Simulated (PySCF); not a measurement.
# C4H7B: core binding energies at several levels of theory

Aim: compute the core binding energies of C4H7B (`B/C=C\C=C`) at several levels, and see how far they spread and what each costs.

The runs use PySCF 2.14.0, with density-fitted response routines of our own; the level of theory stands in each step. All values are computed, except where a source is named. Atoms count from 0, in the outputs and in this text.

## 1. The molecule as given

12 atoms, charge 0, multiplicity 1; geometry from: PBE0-D3(BJ)/def2-SVP.

Bonds of the start (Å): B0–C1 1.54, C1–C2 1.36, C2–C3 1.45, C3–C4 1.34, B0–H5 1.21, B0–H6 1.21, C1–H7 1.10, C2–H8 1.10, C3–H9 1.09, C4–H10 1.09, C4–H11 1.09.

## 2. Core holes by ΔSCF: SCAN, X2C

What the job is given:

```
{"job": {"kind": "xps"}, "charge": 0, "multiplicity": 1}
B      1.905132    -0.955245     0.615933
C      1.248690     0.431982     0.671495
C      0.011564     0.743367     0.192806
C     -0.922019    -0.156009    -0.454076
C     -2.122520     0.249574    -0.897822
H      1.333479    -1.909869     0.140093
H      3.021559    -1.119550     1.052801
H      1.798738     1.264138     1.126702
H     -0.347749     1.777903     0.289933
H     -0.618814    -1.199550    -0.575696
H     -2.447220     1.289384    -0.787805
H     -2.817156    -0.440131    -1.383239
```

Method: delta-SCF UKS SCAN, pcX-2 on the ionised atom, pcseg-1 elsewhere, spin-free X2C.

Command:

```bash
> OMP_NUM_THREADS=1 python probes_run.py task.json out
```

One launch serves the whole session: the jobs run in the order shown.

What it wrote:

```text
ground state, core basis on atom 0 (B), 136 functions
  cycle   1  E = -181.31125111  |g| = 3.98e-01
  cycle   2  E = -181.26841697  |g| = 5.30e-01
  cycle   3  E = -181.34713698  |g| = 2.04e-01
  cycle   4  E = -181.36088627  |g| = 3.28e-02
  cycle   5  E = -181.36122540  |g| = 1.09e-02
  cycle   6  E = -181.36125311  |g| = 6.28e-03
  cycle   7  E = -181.36126130  |g| = 2.44e-03
  cycle   8  E = -181.36126324  |g| = 4.67e-04
  E(ground) = -181.37028753 Eh
hole in B 1s of atom 0
  cycle   1  E = -173.76350384  |g| = 1.15e+00
  cycle   2  E = -172.11900347  |g| = 1.86e+00
  cycle   3  E = -173.87506749  |g| = 6.35e-01
  cycle   4  E = -174.05432363  |g| = 4.28e-01
  cycle   5  E = -174.18451201  |g| = 1.49e-01
  cycle   6  E = -174.19103088  |g| = 1.18e-01
  cycle   7  E = -174.20097004  |g| = 2.86e-02
  cycle   8  E = -174.20229035  |g| = 2.52e-02
  cycle   9  E = -174.20309055  |g| = 1.30e-02
  cycle  10  E = -174.20346937  |g| = 7.10e-03
  cycle  11  E = -174.20354746  |g| = 3.92e-03
  cycle  12  E = -174.20358249  |g| = 3.17e-03
  cycle  13  E = -174.20360784  |g| = 2.59e-03
  cycle  14  E = -174.20362737  |g| = 8.31e-04
  cycle  15  E = -174.20363036  |g| = 2.67e-04
  E(ion) = -174.21199147 Eh   <S^2> = 1.1891   hole on atom = 1.000   binding energy = 194.787 eV
ground state, core basis on atom 1 (C), 136 functions
  cycle   1  E = -181.37016085  |g| = 5.92e-02
  cycle   2  E = -181.36948906  |g| = 5.16e-02
  cycle   3  E = -181.36949576  |g| = 5.02e-02
  cycle   4  E = -181.37028745  |g| = 7.58e-03
  cycle   5  E = -181.37030394  |g| = 1.46e-03
  cycle   6  E = -181.37030585  |g| = 3.65e-04
  E(ground) = -181.37835498 Eh
hole in C 1s of atom 1
  cycle   1  E = -170.13388857  |g| = 1.51e+00
  cycle   2  E = -168.96797923  |g| = 2.02e+00
  cycle   3  E = -170.53000496  |g| = 5.77e-01
  cycle   4  E = -170.59841425  |g| = 4.27e-01
  cycle   5  E = -170.71641784  |g| = 1.27e-01
  cycle   6  E = -170.72435204  |g| = 4.91e-02
  cycle   7  E = -170.72566985  |g| = 1.12e-02
  cycle   8  E = -170.72574952  |g| = 4.00e-03
  cycle   9  E = -170.72576364  |g| = 2.51e-03
  cycle  10  E = -170.72577076  |g| = 1.42e-03
  cycle  11  E = -170.72577509  |g| = 8.43e-04
  cycle  12  E = -170.72577637  |g| = 3.51e-04
  E(ion) = -170.73242670 Eh   <S^2> = 0.7841   hole on atom = 1.000   binding energy = 289.690 eV
ground state, core basis on atom 2 (C), 136 functions
  cycle   1  E = -181.37075857  |g| = 6.13e-02
  cycle   2  E = -181.36995555  |g| = 5.82e-02
  cycle   3  E = -181.37020869  |g| = 4.79e-02
  cycle   4  E = -181.37092155  |g| = 9.69e-03
  cycle   5  E = -181.37095226  |g| = 2.09e-03
  cycle   6  E = -181.37095194  |g| = 3.73e-04
  E(ground) = -181.37888320 Eh
hole in C 1s of atom 2
  cycle   1  E = -170.08894328  |g| = 1.51e+00
  cycle   2  E = -168.02729835  |g| = 2.24e+00
  cycle   3  E = -170.34768237  |g| = 6.97e-01
  cycle   4  E = -170.64074885  |g| = 2.26e-01
  cycle   5  E = -170.59574735  |g| = 3.34e-01
  cycle   6  E = -170.66551469  |g| = 1.19e-01
  cycle   7  E = -170.67492167  |g| = 4.20e-02
  cycle   8  E = -170.67606810  |g| = 1.30e-02
  cycle   9  E = -170.67642831  |g| = 1.01e-02
  cycle  10  E = -170.67677589  |g| = 8.77e-03
  cycle  11  E = -170.67714747  |g| = 7.20e-03
  cycle  12  E = -170.67745622  |g| = 4.98e-03
  cycle  13  E = -170.67759599  |g| = 2.86e-03
  cycle  14  E = -170.67762643  |g| = 1.85e-03
  cycle  15  E = -170.67762333  |g| = 2.27e-03
  cycle  16  E = -170.67763573  |g| = 5.44e-04
  cycle  17  E = -170.67763659  |g| = 3.78e-04
  E(ion) = -170.68362145 Eh   <S^2> = 0.9827   hole on atom = 1.000   binding energy = 291.033 eV
ground state, core basis on atom 3 (C), 136 functions
  cycle   1  E = -181.37101984  |g| = 6.00e-02
  cycle   2  E = -181.37050431  |g| = 4.80e-02
  cycle   3  E = -181.37041949  |g| = 4.81e-02
  cycle   4  E = -181.37113490  |g| = 1.13e-02
  cycle   5  E = -181.37117610  |g| = 1.05e-03
  cycle   6  E = -181.37117627  |g| = 5.12e-04
  cycle   7  E = -181.37117530  |g| = 2.05e-04
  E(ground) = -181.37947481 Eh
hole in C 1s of atom 3
  cycle   1  E = -170.10356148  |g| = 1.51e+00
  cycle   2  E = -167.36519820  |g| = 2.29e+00
  cycle   3  E = -169.86891798  |g| = 9.85e-01
  cycle   4  E = -170.62522665  |g| = 3.17e-01
  cycle   5  E = -170.65481326  |g| = 2.24e-01
  cycle   6  E = -170.67792616  |g| = 6.95e-02
  cycle   7  E = -170.68089225  |g| = 1.59e-02
  cycle   8  E = -170.68116062  |g| = 1.16e-02
  cycle   9  E = -170.68136655  |g| = 8.58e-03
  cycle  10  E = -170.68156146  |g| = 7.74e-03
  cycle  11  E = -170.68173356  |g| = 7.00e-03
  cycle  12  E = -170.68215602  |g| = 5.54e-03
  cycle  13  E = -170.68234803  |g| = 4.25e-03
  cycle  14  E = -170.68235090  |g| = 1.76e-03
  cycle  15  E = -170.68235303  |g| = 1.79e-03
  cycle  16  E = -170.68236129  |g| = 8.20e-04
  cycle  17  E = -170.68236343  |g| = 3.44e-04
  E(ion) = -170.68878171 Eh   <S^2> = 0.9349   hole on atom = 1.000   binding energy = 290.909 eV
ground state, core basis on atom 4 (C), 136 functions
  cycle   1  E = -181.37049263  |g| = 6.13e-02
  cycle   2  E = -181.36968161  |g| = 6.09e-02
  cycle   3  E = -181.37013391  |g| = 4.33e-02
  cycle   4  E = -181.37065795  |g| = 1.20e-02
  cycle   5  E = -181.37070363  |g| = 2.25e-03
  cycle   6  E = -181.37070689  |g| = 6.17e-04
  cycle   7  E = -181.37070615  |g| = 1.89e-04
  E(ground) = -181.37865800 Eh
hole in C 1s of atom 4
  cycle   1  E = -170.10381167  |g| = 1.50e+00
  cycle   2  E = -168.95271900  |g| = 2.00e+00
  cycle   3  E = -170.48474280  |g| = 5.99e-01
  cycle   4  E = -170.56210312  |g| = 4.40e-01
  cycle   5  E = -170.68443825  |g| = 1.59e-01
  cycle   6  E = -170.69770492  |g| = 6.32e-02
  cycle   7  E = -170.70001849  |g| = 1.00e-02
  cycle   8  E = -170.70011235  |g| = 5.82e-03
  cycle   9  E = -170.70015747  |g| = 4.64e-03
  cycle  10  E = -170.70020079  |g| = 2.44e-03
  cycle  11  E = -170.70023587  |g| = 1.78e-03
  cycle  12  E = -170.70025332  |g| = 1.06e-03
  cycle  13  E = -170.70026129  |g| = 4.98e-04
  E(ion) = -170.70735380 Eh   <S^2> = 0.8175   hole on atom = 1.000   binding energy = 290.381 eV
```

It took 56 s on 1 thread of Arm Neoverse N1, shared host; peak memory 0.47 GiB.

The holes in one table. −ε is the ground-state orbital energy:

```csv
hole,stands for,environment,ΔSCF (eV),−ε (eV),⟨S²⟩
B1s on B0,B0,"boron bonded to C, 2 H",194.79 (doubtful),179.8,1.189
C1s on C1,C1,alkene CH,289.69,273.4,0.784
C1s on C2,C2,alkene CH,291.03 (doubtful),274.6,0.983
C1s on C3,C3,alkene CH,290.91 (doubtful),274.2,0.935
C1s on C4,C4,terminal =CH2 carbon,290.38,274.2,0.818
```

Doubtful: the ion did not converge, its hole moved, or its ⟨S²⟩ is well above 0.75.

## 3. Core-electron binding energies: B3LYP, X2C

Same as in step 2 but for these lines:

```diff
@@ -1,2 +1,2 @@
-{"job": {"kind": "xps"}, "charge": 0, "multiplicity": 1}
+{"job": {"kind": "xps", "xc": "B3LYP"}, "charge": 0, "multiplicity": 1}
 B      1.905132    -0.955245     0.615933
```

Method: delta-SCF UKS B3LYP, pcX-2 on the ionised atom, pcseg-1 elsewhere, spin-free X2C.

What it wrote:

```text
ground state, core basis on atom 0 (B), 136 functions
  cycle   1  E = -181.45121527  |g| = 3.24e-01
  cycle   2  E = -181.43306498  |g| = 4.10e-01
  cycle   3  E = -181.48026215  |g| = 1.19e-01
  cycle   4  E = -181.48416713  |g| = 2.70e-02
  cycle   5  E = -181.48437638  |g| = 7.34e-03
  cycle   6  E = -181.48439158  |g| = 2.91e-03
  cycle   7  E = -181.48439378  |g| = 8.27e-04
  cycle   8  E = -181.48439443  |g| = 8.80e-05
  E(ground) = -181.48429102 Eh
hole in B 1s of atom 0
  cycle   1  E = -173.87069042  |g| = 1.16e+00
  cycle   2  E = -172.42432045  |g| = 1.79e+00
  cycle   3  E = -174.06690882  |g| = 5.59e-01
  cycle   4  E = -174.23290763  |g| = 3.26e-01
  cycle   5  E = -174.30193791  |g| = 1.01e-01
  cycle   6  E = -174.30573716  |g| = 6.10e-02
  cycle   7  E = -174.30820823  |g| = 1.45e-02
  cycle   8  E = -174.30852763  |g| = 8.58e-03
  cycle   9  E = -174.30877453  |g| = 6.20e-03
  cycle  10  E = -174.30921766  |g| = 5.84e-03
  cycle  11  E = -174.30926453  |g| = 3.52e-03
  cycle  12  E = -174.30927128  |g| = 9.17e-04
  cycle  13  E = -174.30927290  |g| = 4.14e-04
  E(ion) = -174.30919537 Eh   <S^2> = 0.9553   hole on atom = 1.000   binding energy = 195.244 eV
ground state, core basis on atom 1 (C), 136 functions
  cycle   1  E = -181.49134562  |g| = 4.26e-02
  cycle   2  E = -181.49122425  |g| = 2.52e-02
  cycle   3  E = -181.49119202  |g| = 2.71e-02
  cycle   4  E = -181.49140335  |g| = 3.45e-03
  cycle   5  E = -181.49140586  |g| = 3.49e-04
  E(ground) = -181.49135460 Eh
hole in C 1s of atom 1
  cycle   1  E = -170.25938147  |g| = 1.52e+00
  cycle   2  E = -169.32577003  |g| = 1.94e+00
  cycle   3  E = -170.72657750  |g| = 4.54e-01
  cycle   4  E = -170.77708049  |g| = 3.22e-01
  cycle   5  E = -170.83879086  |g| = 8.00e-02
  cycle   6  E = -170.84167214  |g| = 2.53e-02
  cycle   7  E = -170.84202349  |g| = 4.87e-03
  cycle   8  E = -170.84204074  |g| = 2.27e-03
  cycle   9  E = -170.84204630  |g| = 1.07e-03
  cycle  10  E = -170.84204863  |g| = 4.91e-04
  E(ion) = -170.84203467 Eh   <S^2> = 0.7672   hole on atom = 1.000   binding energy = 289.783 eV
ground state, core basis on atom 2 (C), 136 functions
  cycle   1  E = -181.49194567  |g| = 4.41e-02
  cycle   2  E = -181.49176661  |g| = 3.16e-02
  cycle   3  E = -181.49184761  |g| = 2.56e-02
  cycle   4  E = -181.49202347  |g| = 3.01e-03
  cycle   5  E = -181.49202676  |g| = 6.74e-04
  cycle   6  E = -181.49202693  |g| = 1.51e-04
  E(ground) = -181.49196157 Eh
hole in C 1s of atom 2
  cycle   1  E = -170.21543491  |g| = 1.52e+00
  cycle   2  E = -169.42008772  |g| = 1.93e+00
  cycle   3  E = -170.71019901  |g| = 4.13e-01
  cycle   4  E = -170.75187981  |g| = 2.66e-01
  cycle   5  E = -170.78828442  |g| = 7.01e-02
  cycle   6  E = -170.79079157  |g| = 3.13e-02
  cycle   7  E = -170.79138575  |g| = 8.32e-03
  cycle   8  E = -170.79147184  |g| = 3.97e-03
  cycle   9  E = -170.79154632  |g| = 2.58e-03
  cycle  10  E = -170.79162175  |g| = 1.35e-03
  cycle  11  E = -170.79163398  |g| = 5.18e-04
  cycle  12  E = -170.79163484  |g| = 2.20e-04
  E(ion) = -170.79157602 Eh   <S^2> = 0.8043   hole on atom = 1.000   binding energy = 291.172 eV
ground state, core basis on atom 3 (C), 136 functions
  cycle   1  E = -181.49233220  |g| = 4.34e-02
  cycle   2  E = -181.49228474  |g| = 2.15e-02
  cycle   3  E = -181.49231519  |g| = 1.80e-02
  cycle   4  E = -181.49239059  |g| = 3.97e-03
  cycle   5  E = -181.49239540  |g| = 3.26e-04
  E(ground) = -181.49241447 Eh
hole in C 1s of atom 3
  cycle   1  E = -170.23022714  |g| = 1.52e+00
  cycle   2  E = -169.48187947  |g| = 1.89e+00
  cycle   3  E = -170.71010097  |g| = 4.27e-01
  cycle   4  E = -170.76123236  |g| = 2.64e-01
  cycle   5  E = -170.79577110  |g| = 5.64e-02
  cycle   6  E = -170.79700178  |g| = 2.33e-02
  cycle   7  E = -170.79732542  |g| = 8.43e-03
  cycle   8  E = -170.79739103  |g| = 3.49e-03
  cycle   9  E = -170.79743286  |g| = 1.89e-03
  cycle  10  E = -170.79746260  |g| = 8.98e-04
  cycle  11  E = -170.79746662  |g| = 4.16e-04
  E(ion) = -170.79747036 Eh   <S^2> = 0.7823   hole on atom = 1.000   binding energy = 291.024 eV
ground state, core basis on atom 4 (C), 136 functions
  cycle   1  E = -181.49197619  |g| = 4.41e-02
  cycle   2  E = -181.49176842  |g| = 3.29e-02
  cycle   3  E = -181.49186012  |g| = 2.66e-02
  cycle   4  E = -181.49205302  |g| = 2.66e-03
  cycle   5  E = -181.49205414  |g| = 5.75e-04
  cycle   6  E = -181.49205528  |g| = 1.39e-04
  E(ground) = -181.49195384 Eh
hole in C 1s of atom 4
  cycle   1  E = -170.22938777  |g| = 1.51e+00
  cycle   2  E = -169.31407980  |g| = 1.93e+00
  cycle   3  E = -170.68957729  |g| = 4.70e-01
  cycle   4  E = -170.74365458  |g| = 3.37e-01
  cycle   5  E = -170.81137443  |g| = 9.37e-02
  cycle   6  E = -170.81549633  |g| = 3.15e-02
  cycle   7  E = -170.81606149  |g| = 5.37e-03
  cycle   8  E = -170.81608822  |g| = 3.02e-03
  cycle   9  E = -170.81610055  |g| = 1.53e-03
  cycle  10  E = -170.81611000  |g| = 6.17e-04
  cycle  11  E = -170.81611202  |g| = 2.62e-04
  E(ion) = -170.81603338 Eh   <S^2> = 0.7754   hole on atom = 1.000   binding energy = 290.507 eV
```

Run time: 55 s. Hardware: 1 thread of Arm Neoverse N1, shared host; peak memory 0.51 GiB.

Binding energies by hole, beside the orbital energy of the ground state; the difference holds orbital relaxation and, for a density functional, its self-interaction error:

```csv
hole,stands for,environment,ΔSCF (eV),−ε (eV),⟨S²⟩
B1s on B0,B0,"boron bonded to C, 2 H",195.24 (doubtful),183.5,0.955
C1s on C1,C1,alkene CH,289.78,276.7,0.767
C1s on C2,C2,alkene CH,291.17,277.9,0.804
C1s on C3,C3,alkene CH,291.02,277.5,0.782
C1s on C4,C4,terminal =CH2 carbon,290.51,277.6,0.775
```

Doubtful: the ion did not converge, its hole moved, or its ⟨S²⟩ is well above 0.75.

(Part 1 of 4 ends here.)
